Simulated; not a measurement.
# ScIr2: one candidate structure, part 3 of 4

Aim: relax ScIr2 from this start, CaCl2 type (Pnnm, No. 58), and see where it ends.

DFT PBE, scalar-relativistic, plane waves, PAW. The steps go on from the part before.

### 4 Full relaxation

The input, input.yaml:

```yaml
crystal:
  lattice:
    - [-1.445284304, 2.2486343695, 4.1229717835]
    - [1.445284304, -2.2486343695, 4.1229717835]
    - [1.445284304, 2.2486343695, -4.1229717835]
  atoms:
    - { symbol: Sc, position: [0.0, 0.0, 0.0] }
    - { symbol: Ir, position: [0.7279585527, 0.2279585527, 0.5] }
    - { symbol: Ir, position: [0.2720414473, 0.7720414473, 0.5] }
basis:
  ecutwfc: 420
kpoints:
  mp_grid: { grid: [18, 18, 18] }
hamiltonian:
  xc: pbe
scf:
  occupations: { method: gaussian, width: 0.1 }
output:
  forces: true
  stress: true
  eigenvalues: true
relax:
  adjacent_minimum: "off"
  f_tol: 0.01
  max_steps: 80
  cell: { stress_tol: 0.05 }
```

The run is started by

```
$ dft run input.yaml --threads 1 --pin off --max-ram 2560MiB --backend cpu --events-out ev --progress --plain --runs-dir out
```

Output:

```text
Warning: RAYON_NUM_THREADS=1 ignored (pool sized by the plan → 1); use --threads N
[... 9 set-up lines as earlier in the session ...]
Crystal: 3 atoms, lattice volume = 53.597 Å³
Basis set: ecut = 420 eV, 1051 PW (Γ), exchange–correlation on 72×72×72 points (8 copies of the dense FFT grid, shifted against one another)
Bands: 27, of which v1, the nominal top of the filled ones, is band 23 counted from 1 (22 counted from 0)
[... 1 set-up line as earlier in the session ...]
Space group: Immm (ITA 71), of the structure as read, at distance tolerance 3.8e-5 Å
k-points: 865 of 5832
[... 8 set-up lines as earlier in the session ...]
SCF iter   1: F=—  HF=-26007.545165 eV  |F-HF|=—  |Δ(HF+E_count)|=         —  Δρ=8.80e-3  dr2=9.37e-2  ethr=1.77e-3  ⟨swp⟩=4.0  Hψ=80612  notcnv=0
preconditioner: auto → Kerker (q_TF=auto, 2.650 Å⁻¹)  [metal: Δε(μ)=0.002 eV  Ē_g=4.849 eV  σ=0.100 eV  W_gap=0.01  n_scr=14 (ndim 8)  ℏωp=23.2 eV  f_vac=0.000  D(μ)=1.66/eV (n_scr^D=10)]
SCF iter   2: F=—  HF=-26007.538154 eV  |F-HF|=—  |Δ(HF+E_count)|=   7.01e-3  Δρ=4.60e-3  dr2=2.72e-2  ethr=2.08e-4  ⟨swp⟩=1.0  Hψ=30282  notcnv=0
SCF iter   3: F=—  HF=-26007.534836 eV  |F-HF|=—  |Δ(HF+E_count)|=   3.32e-3  Δρ=7.62e-4  dr2=3.52e-4  ethr=6.04e-5  ⟨swp⟩=2.0  Hψ=27421  notcnv=0
SCF iter   4: F=—  HF=-26007.534790 eV  |F-HF|=—  |Δ(HF+E_count)|=   4.59e-5  Δρ=1.75e-4  dr2=2.82e-5  ethr=7.82e-7  ⟨swp⟩=2.1  Hψ=32876  notcnv=0
SCF iter   5: F=—  HF=-26007.534793 eV  |F-HF|=—  |Δ(HF+E_count)|=   2.65e-6  Δρ=4.66e-5  dr2=1.59e-6  ethr=6.26e-8  ⟨swp⟩=2.5  Hψ=31763  notcnv=0  defer=11
SCF iter   6: F=—  HF=-26007.534793 eV  |F-HF|=—  |Δ(HF+E_count)|=   2.59e-7  Δρ=1.27e-5  dr2=1.22e-7  ethr=3.54e-9  ⟨swp⟩=2.0  Hψ=31440  notcnv=0  defer=13
SCF iter   7: F=-26007.534793 eV  HF=-26007.534793 eV  |F-HF|=1.44e-9  |Δ(HF+E_count)|=   2.14e-8  Δρ=3.40e-6  dr2=1.10e-8  ethr=2.22e-10  ⟨swp⟩=5.4  Hψ=78542  notcnv=0
the search or the solves at the SCF's close seem to have found levels that the self-consistency loop had missed (the run counts 4). By its estimate they hold under 1e-12 electrons; where the run keeps them, the occupations were computed again with them
SCF 1 converged in 7 iterations: F = -26007.534793 eV  dr2 = 1.10e-8
relax step   1: F+E_penalty+E_count = -26007.53479312 eV  Δ(F+E_penalty+E_count) = +0.000e0 eV  max|allowed force component| = 3.878e-2 eV/Å  Δτ_max = 0.0000 Å  P = -0.039 GPa  Ω = 53.597 Å³  (7 SCF iters, dr2 threshold 1.00e-7 eV, accepted)
Crystal: 3 atoms, lattice volume = 53.627 Å³
Initial density: handed on by an earlier stage of this run
Initial wavefunctions: those handed on with the density
iter 1 solved again at ethr=2.39e-6 eV; its pass at ethr=3.10e-3 eV (dr2=1.08e-3 eV) is discarded
SCF iter   1: F=—  HF=-26007.535610 eV  |F-HF|=—  |Δ(HF+E_count)|=         —  Δρ=1.11e-3  dr2=1.03e-3  ethr=2.39e-6  ⟨swp⟩=1.9  Hψ=121428  notcnv=0
preconditioner: auto → Kerker (q_TF=auto, 2.650 Å⁻¹)  [metal: Δε(μ)=0.001 eV  Ē_g=4.777 eV  σ=0.100 eV  W_gap=0.01  n_scr=14 (ndim 8)  ℏωp=23.2 eV  f_vac=0.000  D(μ)=1.76/eV (n_scr^D=10)]
SCF iter   2: F=—  HF=-26007.535445 eV  |F-HF|=—  |Δ(HF+E_count)|=   1.65e-4  Δρ=6.25e-4  dr2=3.51e-4  ethr=2.30e-6  ⟨swp⟩=1.0  Hψ=23366  notcnv=0
SCF iter   3: F=—  HF=-26007.535352 eV  |F-HF|=—  |Δ(HF+E_count)|=   9.24e-5  Δρ=9.57e-5  dr2=7.74e-6  ethr=7.79e-7  ⟨swp⟩=2.0  Hψ=30206  notcnv=0
SCF iter   4: F=—  HF=-26007.535352 eV  |F-HF|=—  |Δ(HF+E_count)|=   8.31e-8  Δρ=2.69e-5  dr2=6.52e-7  ethr=1.72e-8  ⟨swp⟩=2.0  Hψ=30097  notcnv=0
iter 5 did not close the SCF: its close was put off for the readings that it lacked (scf_convergence_deferred on its scf_iter line)
SCF iter   5: F=-26007.535352 eV  HF=-26007.535352 eV  |F-HF|=2.28e-9  |Δ(HF+E_count)|=   2.01e-8  Δρ=7.31e-6  dr2=4.44e-8  ethr=1.45e-9  ⟨swp⟩=2.2  Hψ=30675  notcnv=0
SCF iter   6: F=-26007.535353 eV  HF=-26007.535353 eV  |F-HF|=6.73e-10  |Δ(HF+E_count)|=   6.44e-9  Δρ=1.92e-6  dr2=2.02e-9  ethr=9.87e-11  ⟨swp⟩=2.0  Hψ=67130  notcnv=0
SCF 2 converged in 6 iterations: F = -26007.535353 eV  dr2 = 2.02e-9
relax step   2: F+E_penalty+E_count = -26007.53535250 eV  Δ(F+E_penalty+E_count) = -5.594e-4 eV  max|allowed force component| = 2.240e-2 eV/Å  Δτ_max = 0.0025 Å  P = -0.148 GPa  Ω = 53.627 Å³  energy of the carried Pulay correction = -1.043e-5 eV  (6 SCF iters, dr2 threshold 3.00e-7 eV, accepted)
Crystal: 3 atoms, lattice volume = 53.616 Å³
iter 1 solved again at ethr=1.19e-7 eV; its pass at ethr=3.10e-3 eV (dr2=5.36e-5 eV) is discarded
SCF iter   1: F=—  HF=-26007.535623 eV  |F-HF|=—  |Δ(HF+E_count)|=         —  Δρ=4.67e-4  dr2=5.22e-5  ethr=1.19e-7  ⟨swp⟩=3.0  Hψ=116183  notcnv=0
preconditioner: auto → Kerker (q_TF=auto, 2.650 Å⁻¹)  [metal: Δε(μ)=0.002 eV  Ē_g=4.784 eV  σ=0.100 eV  W_gap=0.01  n_scr=14 (ndim 8)  ℏωp=23.2 eV  f_vac=0.000  D(μ)=1.75/eV (n_scr^D=10)]
SCF iter   2: F=—  HF=-26007.535610 eV  |F-HF|=—  |Δ(HF+E_count)|=   1.30e-5  Δρ=2.49e-4  dr2=1.64e-5  ethr=1.16e-7  ⟨swp⟩=1.8  Hψ=37446  notcnv=0
SCF iter   3: F=—  HF=-26007.535605 eV  |F-HF|=—  |Δ(HF+E_count)|=   5.01e-6  Δρ=3.45e-5  dr2=1.08e-6  ethr=3.64e-8  ⟨swp⟩=2.0  Hψ=40091  notcnv=0
iter 4 did not close the SCF: its close was put off for the readings that it lacked (scf_convergence_deferred on its scf_iter line)
SCF iter   4: F=-26007.535605 eV  HF=-26007.535605 eV  |F-HF|=1.75e-8  |Δ(HF+E_count)|=   1.43e-7  Δρ=9.10e-6  dr2=8.12e-8  ethr=2.40e-9  ⟨swp⟩=2.0  Hψ=30510  notcnv=0
iter 5 did not close the SCF: its close was put off for the readings that it lacked (scf_convergence_deferred on its scf_iter line)
SCF iter   5: F=-26007.535605 eV  HF=-26007.535605 eV  |F-HF|=7.75e-10  |Δ(HF+E_count)|=  1.82e-11  Δρ=2.57e-6  dr2=4.46e-9  ethr=1.80e-10  ⟨swp⟩=2.0  Hψ=30209  notcnv=0
SCF iter   6: F=-26007.535605 eV  HF=-26007.535605 eV  |F-HF|=1.46e-10  |Δ(HF+E_count)|=   1.35e-9  Δρ=6.98e-7  dr2=2.33e-10  ethr=9.91e-12  ⟨swp⟩=1.4  Hψ=58568  notcnv=0
SCF 3 converged in 6 iterations: F = -26007.535605 eV  dr2 = 2.33e-10
relax step   3: F+E_penalty+E_count = -26007.53560498 eV  Δ(F+E_penalty+E_count) = -2.525e-4 eV  max|allowed force component| = 2.171e-3 eV/Å  Δτ_max = 0.0028 Å  P = +0.075 GPa  Ω = 53.616 Å³  energy of the carried Pulay correction = -6.368e-6 eV  (6 SCF iters, dr2 threshold 3.00e-7 eV, accepted)
Crystal: 3 atoms, lattice volume = 53.661 Å³
iter 1 solved again at ethr=4.42e-8 eV; its pass at ethr=3.10e-3 eV (dr2=1.99e-5 eV) is discarded
SCF iter   1: F=—  HF=-26007.535597 eV  |F-HF|=—  |Δ(HF+E_count)|=         —  Δρ=1.67e-4  dr2=2.24e-5  ethr=4.42e-8  ⟨swp⟩=2.9  Hψ=108382  notcnv=0
preconditioner: auto → Kerker (q_TF=auto, 2.649 Å⁻¹)  [metal: Δε(μ)=0.001 eV  Ē_g=4.781 eV  σ=0.100 eV  W_gap=0.00  n_scr=14 (ndim 8)  ℏωp=23.2 eV  f_vac=0.000  D(μ)=1.75/eV (n_scr^D=10)]
SCF iter   2: F=—  HF=-26007.535596 eV  |F-HF|=—  |Δ(HF+E_count)|=   1.40e-6  Δρ=8.12e-5  dr2=5.25e-6  ethr=4.42e-8  ⟨swp⟩=1.1  Hψ=23442  notcnv=0
SCF iter   3: F=—  HF=-26007.535595 eV  |F-HF|=—  |Δ(HF+E_count)|=   1.04e-6  Δρ=1.40e-5  dr2=1.73e-7  ethr=1.17e-8  ⟨swp⟩=2.4  Hψ=29977  notcnv=0
iter 4 did not close the SCF: its close was put off for the readings that it lacked (scf_convergence_deferred on its scf_iter line)
SCF iter   4: F=-26007.535595 eV  HF=-26007.535595 eV  |F-HF|=2.48e-9  |Δ(HF+E_count)|=   3.73e-8  Δρ=3.80e-6  dr2=9.78e-9  ethr=3.84e-10  ⟨swp⟩=2.0  Hψ=29460  notcnv=0
iter 5 did not close the SCF: its close was put off for the readings that it lacked (scf_convergence_deferred on its scf_iter line)
SCF iter   5: F=-26007.535595 eV  HF=-26007.535595 eV  |F-HF|=1.24e-10  |Δ(HF+E_count)|=  1.16e-10  Δρ=9.70e-7  dr2=6.51e-10  ethr=2.17e-11  ⟨swp⟩=2.2  Hψ=30789  notcnv=0
SCF iter   6: F=-26007.535595 eV  HF=-26007.535595 eV  |F-HF|=7.28e-12  |Δ(HF+E_count)|=  1.24e-10  Δρ=2.74e-7  dr2=5.57e-11  ethr=1.45e-12  ⟨swp⟩=1.4  Hψ=61294  notcnv=0
SCF 4 converged in 6 iterations: F = -26007.535595 eV  dr2 = 5.57e-11
relax step   4: F+E_penalty+E_count = -26007.53559499 eV  Δ(F+E_penalty+E_count) = +9.981e-6 eV  max|allowed force component| = 1.432e-3 eV/Å  Δτ_max = 0.0007 Å  P = -0.035 GPa  Ω = 53.661 Å³  energy of the carried Pulay correction = -2.227e-5 eV  (6 SCF iters, dr2 threshold 2.30e-8 eV, accepted)
Initial wavefunctions: pseudopotential atomic-orbital guess (no wavefunctions were taken with the density)
iter 1 solved again at ethr=1.06e-7 eV; its pass at ethr=3.10e-3 eV (dr2=4.76e-5 eV) is discarded
SCF iter   1: F=—  HF=-26007.535624 eV  |F-HF|=—  |Δ(HF+E_count)|=         —  Δρ=3.63e-5  dr2=2.12e-8  ethr=1.06e-7  ⟨swp⟩=3.2  Hψ=141416  notcnv=0
preconditioner: auto → Kerker (q_TF=auto, 2.649 Å⁻¹)  [metal: Δε(μ)=0.000 eV  Ē_g=4.780 eV  σ=0.100 eV  W_gap=0.00  n_scr=14 (ndim 8)  ℏωp=23.2 eV  f_vac=0.000  D(μ)=1.75/eV (n_scr^D=10)]
SCF iter   2: F=—  HF=-26007.535627 eV  |F-HF|=—  |Δ(HF+E_count)|=   3.28e-6  Δρ=1.84e-5  dr2=5.39e-9  ethr=4.70e-11  ⟨swp⟩=2.9  Hψ=47428  notcnv=0
SCF iter   3: F=—  HF=-26007.535628 eV  |F-HF|=—  |Δ(HF+E_count)|=   8.14e-7  Δρ=7.62e-7  dr2=1.08e-10  ethr=1.20e-11  ⟨swp⟩=2.1  Hψ=42861  notcnv=0
iter 4 did not close the SCF: its close was put off for the readings that it lacked (scf_convergence_deferred on its scf_iter line)
SCF iter   4: F=-26007.535628 eV  HF=-26007.535628 eV  |F-HF|=0.00e0  |Δ(HF+E_count)|=  9.79e-10  Δρ=1.75e-7  dr2=1.60e-11  ethr=1.00e-12  ⟨swp⟩=1.0  Hψ=23355  notcnv=0
iter 5 did not close the SCF: its close was put off for the readings that it lacked (scf_convergence_deferred on its scf_iter line)
SCF iter   5: F=-26007.535628 eV  HF=-26007.535628 eV  |F-HF|=7.28e-12  |Δ(HF+E_count)|=  7.28e-12  Δρ=3.29e-8  dr2=8.43e-13  ethr=1.00e-12  ⟨swp⟩=1.0  Hψ=23355  notcnv=0
iter 6 did not close the SCF: its close was put off for the readings that it lacked (scf_convergence_deferred on its scf_iter line)
SCF iter   6: F=-26007.535628 eV  HF=-26007.535628 eV  |F-HF|=0.00e0  |Δ(HF+E_count)|=  7.28e-12  Δρ=1.19e-8  dr2=1.32e-13  ethr=1.00e-12  ⟨swp⟩=1.0  Hψ=23355  notcnv=0
iter 7 did not close the SCF: its close was put off for the readings that it lacked (scf_convergence_deferred on its scf_iter line)
SCF iter   7: F=-26007.535628 eV  HF=-26007.535628 eV  |F-HF|=7.28e-12  |Δ(HF+E_count)|=  7.28e-12  Δρ=2.18e-9  dr2=1.95e-15  ethr=1.00e-12  ⟨swp⟩=1.0  Hψ=23355  notcnv=0
SCF iter   8: F=-26007.535628 eV  HF=-26007.535628 eV  |F-HF|=1.09e-11  |Δ(HF+E_count)|=    0.00e0  Δρ=5.61e-10  dr2=2.10e-16  ethr=1.00e-12  ⟨swp⟩=2.0  Hψ=58934  notcnv=0
SCF 5 converged in 8 iterations: F = -26007.535628 eV  dr2 = 2.10e-16
relax step   5: F+E_penalty+E_count = -26007.53562826 eV  Δ(F+E_penalty+E_count) = -3.326e-5 eV  max|allowed force component| = 1.446e-3 eV/Å  Δτ_max = 0.0000 Å  P = -0.036 GPa  Ω = 53.661 Å³  stress off target by 5.51e-2 GPa  SCF on the basis re-selected at this cell (its energy is not comparable with the rows above)  (8 SCF iters)
basis re-selected at this cell: Δ(F+E_penalty+E_count) = -3.326e-5 eV, ΔP = -0.001 GPa vs the last step (what re-selecting the basis moved, of the pressure what is left beyond the Pulay correction that the steps carried, after the strain that the cell walked since its last selection, with what the two solves' SCF thresholds leave and, on support functions, any second-order correction that the steps lacked; it is no measure of the basis error at this ecutwfc). This SCF's stress stands 5.51e-2 GPa from its target on what of the cell is left free (relax.cell.stress_tol is 5.00e-2 GPa) and its largest allowed force component is 1.45e-3 eV/Å (relax.f_tol is 1.00e-2 eV/Å): not within both, so this SCF does not close the relaxation
Crystal: 3 atoms, lattice volume = 53.646 Å³
iter 1 solved again at ethr=6.31e-9 eV; its pass at ethr=3.10e-3 eV (dr2=2.84e-6 eV) is discarded
SCF iter   1: F=—  HF=-26007.535634 eV  |F-HF|=—  |Δ(HF+E_count)|=         —  Δρ=5.85e-5  dr2=3.20e-6  ethr=6.31e-9  ⟨swp⟩=2.8  Hψ=108429  notcnv=0
preconditioner: auto → Kerker (q_TF=auto, 2.650 Å⁻¹)  [metal: Δε(μ)=0.000 eV  Ē_g=4.781 eV  σ=0.100 eV  W_gap=0.00  n_scr=14 (ndim 8)  ℏωp=23.2 eV  f_vac=0.000  D(μ)=1.75/eV (n_scr^D=10)]
SCF iter   2: F=—  HF=-26007.535635 eV  |F-HF|=—  |Δ(HF+E_count)|=   1.05e-6  Δρ=2.77e-5  dr2=7.30e-7  ethr=6.31e-9  ⟨swp⟩=1.2  Hψ=23518  notcnv=0
SCF iter   3: F=—  HF=-26007.535635 eV  |F-HF|=—  |Δ(HF+E_count)|=   1.53e-7  Δρ=5.10e-6  dr2=2.85e-8  ethr=1.62e-9  ⟨swp⟩=2.3  Hψ=29352  notcnv=0
iter 4 did not close the SCF: its close was put off for the readings that it lacked (scf_convergence_deferred on its scf_iter line)
SCF iter   4: F=-26007.535635 eV  HF=-26007.535635 eV  |F-HF|=7.06e-10  |Δ(HF+E_count)|=   7.00e-9  Δρ=1.55e-6  dr2=1.88e-9  ethr=6.34e-11  ⟨swp⟩=2.0  Hψ=30028  notcnv=0
iter 5 did not close the SCF: its close was put off for the readings that it lacked (scf_convergence_deferred on its scf_iter line)
SCF iter   5: F=-26007.535635 eV  HF=-26007.535635 eV  |F-HF|=7.28e-12  |Δ(HF+E_count)|=  9.46e-11  Δρ=4.20e-7  dr2=1.49e-10  ethr=4.17e-12  ⟨swp⟩=2.0  Hψ=30657  notcnv=0
SCF iter   6: F=-26007.535635 eV  HF=-26007.535635 eV  |F-HF|=7.28e-12  |Δ(HF+E_count)|=    0.00e0  Δρ=1.34e-7  dr2=1.43e-11  ethr=1.00e-12  ⟨swp⟩=2.0  Hψ=61684  notcnv=0
SCF 6 converged in 6 iterations: F = -26007.535635 eV  dr2 = 1.43e-11
relax step   6: F+E_penalty+E_count = -26007.53563500 eV  Δ(F+E_penalty+E_count) = -6.737e-6 eV  max|allowed force component| = 2.074e-5 eV/Å  Δτ_max = 0.0002 Å  P = -0.001 GPa  Ω = 53.646 Å³  energy of the carried Pulay correction = +4.439e-6 eV  (6 SCF iters, dr2 threshold 7.58e-9 eV, accepted)
iter 1 solved again at ethr=1.06e-7 eV; its pass at ethr=3.10e-3 eV (dr2=4.76e-5 eV) is discarded
SCF iter   1: F=—  HF=-26007.535629 eV  |F-HF|=—  |Δ(HF+E_count)|=         —  Δρ=1.14e-6  dr2=3.23e-10  ethr=1.06e-7  ⟨swp⟩=3.2  Hψ=141470  notcnv=0
eigensolver tolerance schedule: the retry pair's looser diagonalisation over-reported the residual by 147359.30 of it (diagonalisation noise at an unbounded share of the residual, at the tolerance the schedule requests for it); recorded, not acted on — ethr = c·dr2/N_el stays at c = 1.0e-1
preconditioner: auto → Kerker (q_TF=auto, 2.650 Å⁻¹)  [metal: Δε(μ)=0.000 eV  Ē_g=4.782 eV  σ=0.100 eV  W_gap=0.00  n_scr=14 (ndim 8)  ℏωp=23.2 eV  f_vac=0.000  D(μ)=1.75/eV (n_scr^D=10)]
SCF iter   2: F=—  HF=-26007.535631 eV  |F-HF|=—  |Δ(HF+E_count)|=   1.38e-6  Δρ=4.25e-7  dr2=8.77e-11  ethr=1.00e-12  ⟨swp⟩=4.0  Hψ=67945  notcnv=0
SCF iter   3: F=—  HF=-26007.535631 eV  |F-HF|=—  |Δ(HF+E_count)|=  2.18e-11  Δρ=2.61e-7  dr2=3.12e-11  ethr=1.00e-12  ⟨swp⟩=1.0  Hψ=23355  notcnv=0
iter 4 did not close the SCF: its close was put off for the readings that it lacked (scf_convergence_deferred on its scf_iter line)
SCF iter   4: F=-26007.535631 eV  HF=-26007.535631 eV  |F-HF|=3.64e-12  |Δ(HF+E_count)|=  3.64e-12  Δρ=3.93e-8  dr2=1.11e-12  ethr=1.00e-12  ⟨swp⟩=1.0  Hψ=23355  notcnv=0
iter 5 did not close the SCF: its close was put off for the readings that it lacked (scf_convergence_deferred on its scf_iter line)
SCF iter   5: F=-26007.535631 eV  HF=-26007.535631 eV  |F-HF|=7.28e-12  |Δ(HF+E_count)|=  1.09e-11  Δρ=1.38e-8  dr2=1.72e-13  ethr=1.00e-12  ⟨swp⟩=1.0  Hψ=23355  notcnv=0
iter 6 did not close the SCF: its close was put off for the readings that it lacked (scf_convergence_deferred on its scf_iter line)
SCF iter   6: F=-26007.535631 eV  HF=-26007.535631 eV  |F-HF|=1.82e-11  |Δ(HF+E_count)|=  1.09e-11  Δρ=5.39e-9  dr2=2.03e-14  ethr=1.00e-12  ⟨swp⟩=1.0  Hψ=23355  notcnv=0
iter 7 did not close the SCF: its close was put off for the readings that it lacked (scf_convergence_deferred on its scf_iter line)
SCF iter   7: F=-26007.535631 eV  HF=-26007.535631 eV  |F-HF|=3.64e-12  |Δ(HF+E_count)|=  1.46e-11  Δρ=3.05e-9  dr2=5.73e-15  ethr=1.00e-12  ⟨swp⟩=1.0  Hψ=23355  notcnv=0
SCF iter   8: F=-26007.535631 eV  HF=-26007.535631 eV  |F-HF|=1.46e-11  |Δ(HF+E_count)|=    0.00e0  Δρ=1.23e-9  dr2=9.69e-16  ethr=1.00e-12  ⟨swp⟩=2.0  Hψ=56222  notcnv=0
SCF 7 converged in 8 iterations: F = -26007.535631 eV  dr2 = 9.69e-16
relax step   7: F+E_penalty+E_count = -26007.53563052 eV  Δ(F+E_penalty+E_count) = +4.474e-6 eV  max|allowed force component| = 1.726e-5 eV/Å  Δτ_max = 0.0000 Å  P = -0.001 GPa  Ω = 53.646 Å³  stress off target by 1.39e-3 GPa  SCF on the basis re-selected at this cell (its energy is not comparable with the rows above)  (8 SCF iters)
basis re-selected at this cell: Δ(F+E_penalty+E_count) = +4.474e-6 eV, ΔP = +0.000 GPa vs the last step (what re-selecting the basis moved, of the pressure what is left beyond the Pulay correction that the steps carried, after the strain that the cell walked since its last selection, with what the two solves' SCF thresholds leave and, on support functions, any second-order correction that the steps lacked; it is no measure of the basis error at this ecutwfc). This SCF's stress stands 1.39e-3 GPa from its target on what of the cell is left free (relax.cell.stress_tol is 5.00e-2 GPa) and its largest allowed force component is 1.73e-5 eV/Å (relax.f_tol is 1.00e-2 eV/Å): within both
SCF converged after 8 iterations
Free energy (F): -26007.535631 eV
Harris-Foulkes:  -26007.535631 eV  (|F-HF|=1.46e-11)
Internal energy: -26007.526872 eV  (E = F + TS)
E sigma→0 (E₀):  -26007.531251 eV
Entropy (-TS):   -0.008758 eV (-2.919 meV/atom)
Fermi energy:    17.164105 eV
--- Per-component energies (eV) ---
  E_band       = -505.244572
  E_kinetic    = 1508.190009
  E_local      = -3945.417508  (includes V_loc(G=0)·N_el)
  E_nonlocal   = 229.729939
  E_hartree    = 1506.167162
  E_xc         = -640.381336
  E_vxc        = -729.401568  (∫ρ·V_xc dr)
  E_paw        = -19402.788892  (= ΣΔE_a)
  E_vpaw       = -580.679921  (= ΣTr[D̂ρ^β])
  E_aug_tail   = 0.000150  (compensation charges beyond the density's cutoff)
  E_ewald      = -5263.026398
  E_smearing   = -0.008758  (= −TS)
  E_closure    = 0.000000  (closes the sum)
  Σ components = -26007.535631   (vs F -26007.535631, Δ=0.00e0)
--- Forces (eV/Å), atoms counted from 1 ---
  atom   1  Sc     0.00000000     0.00000000     0.00000000
  atom   2  Ir     0.00000000     0.00000000     0.00001726
  atom   3  Ir     0.00000000     0.00000000    -0.00001726
  max |Σ_I F_I| component: 3.39e-21 eV/Å
--- Stress (GPa, compression-positive) ---
       -0.001393       0.000000       0.000000
        0.000000      -0.000542       0.000000
        0.000000       0.000000      -0.000686
  P = ⅓ Tr σ = -0.0009 GPa (-0.009 kbar)
--- Band table (eV; the first three rows and the last of 865) ---
  k-point 0: bands = ["-74.6061", "-74.5587", "-32.0614", "-31.8923", "-31.5428", "-31.3552", "-31.3124", "-31.3106", "-31.2164", "-10.7147", "-10.6200", "-10.4690", "8.9363", "11.7066", "12.7747", "13.0953", "13.8795", "15.4969", "15.9291", "15.9324", "16.4762", "16.6617", "17.0882", "17.2467", "18.6627", "19.0805", "20.3548"]
  k-point 1: bands = ["-74.6051", "-74.5591", "-32.0592", "-31.8835", "-31.5466", "-31.3650", "-31.3201", "-31.3086", "-31.2169", "-10.7125", "-10.6180", "-10.4892", "9.0518", "11.8062", "12.7990", "13.1298", "13.9058", "15.5064", "15.8247", "15.8422", "16.3139", "16.5080", "17.1579", "17.2157", "18.7781", "19.0945", "20.3085"]
  k-point 2: bands = ["-74.6023", "-74.5604", "-32.0530", "-31.8595", "-31.5559", "-31.4002", "-31.3345", "-31.3027", "-31.2190", "-10.7063", "-10.6122", "-10.5471", "9.3879", "12.0989", "12.8834", "13.1992", "13.9561", "15.4424", "15.4773", "15.7496", "15.8268", "16.3102", "17.1435", "17.3571", "18.9831", "19.0751", "20.2958"]
  k-point 864: bands = ["-74.6061", "-74.5588", "-32.1071", "-31.8930", "-31.5431", "-31.3549", "-31.3120", "-31.2392", "-31.2370", "-10.7066", "-10.6448", "-10.4666", "9.8765", "11.3043", "12.8083", "13.7969", "13.9446", "14.2400", "15.2353", "15.4124", "15.6147", "16.7864", "16.9255", "18.3562", "18.3782", "19.0614", "20.7279"]
--- Relaxed structure (5 steps of the walk, 5 accepted, 2 SCFs on fresh bases) ---
  F+E_penalty+E_count = -26007.53563052 eV   max|allowed force component| = 1.726e-5 eV/Å   (the final SCF, on the basis selected at the relaxed cell)
  cell:  # Å, volume = 53.6462 Å³
    - [-1.4443553333222978, 2.2564601793049412, 4.115068776109091]
    - [1.4443553333222978, -2.2564601793049412, 4.115068776109091]
    - [1.4443553333222978, 2.2564601793049412, -4.115068776109091]
  atoms:
    - { symbol: Sc, position: [4.382769797360245e-21, 4.382769797359718e-21, -2.5276825839702095e-34] }
    - { symbol: Ir, position: [0.7286585751720764, 0.2286585751720764, 0.49999999999999994] }
    - { symbol: Ir, position: [0.27134142482792356, 0.7713414248279237, 0.5000000000000001] }
```

It took 9.8 min on 1 thread of Intel Xeon Platinum 8259CL at 2.50GHz (Skylake/Cascade Lake), shared host; peak memory 1.2 GiB.

Relaxation path:

| step | E - E(step 1) (eV/cell) | largest force component (eV/Å) | pressure (GPa) | volume (Å³) |
| --- | --- | --- | --- | --- |
| 1 | 0.0000 | 0.0388 | -0.04 | 53.60 |
| 2 | -0.0006 | 0.0224 | -0.15 | 53.63 |
| 3 | -0.0008 | 0.0022 | 0.07 | 53.62 |
| 4 | -0.0008 | 0.0014 | -0.04 | 53.66 |
| 5 | -0.0008 | 0.0014 | -0.04 | 53.66 |
| 6 | -0.0008 | 0.0000 | 0.00 | 53.65 |
| 7 | -0.0008 | 0.0000 | 0.00 | 53.65 |

Step 1 is the start. Steps 5, 7 each repeat the geometry before them on a plane-wave basis chosen anew, so the energy can jump there without any move.

Lengths and angles in the start's conventional setting:

|  | before | after | change |
| --- | --- | --- | --- |
| a (Å) | 2.891 | 2.889 | -0.1 % |
| b (Å) | 4.497 | 4.513 | +0.3 % |
| c (Å) | 8.246 | 8.230 | -0.2 % |
| volume (Å³/atom) | 17.87 | 17.88 | +0.1 % |
| shortest distance (Å) | 2.669 | 2.660 | -0.3 % |
| space group (0.01 Å) | Immm | Immm | same |

The run keeps the 8 symmetry operations of the start, so it could not have lowered the symmetry.

(Part 3 of 4 ends here.)
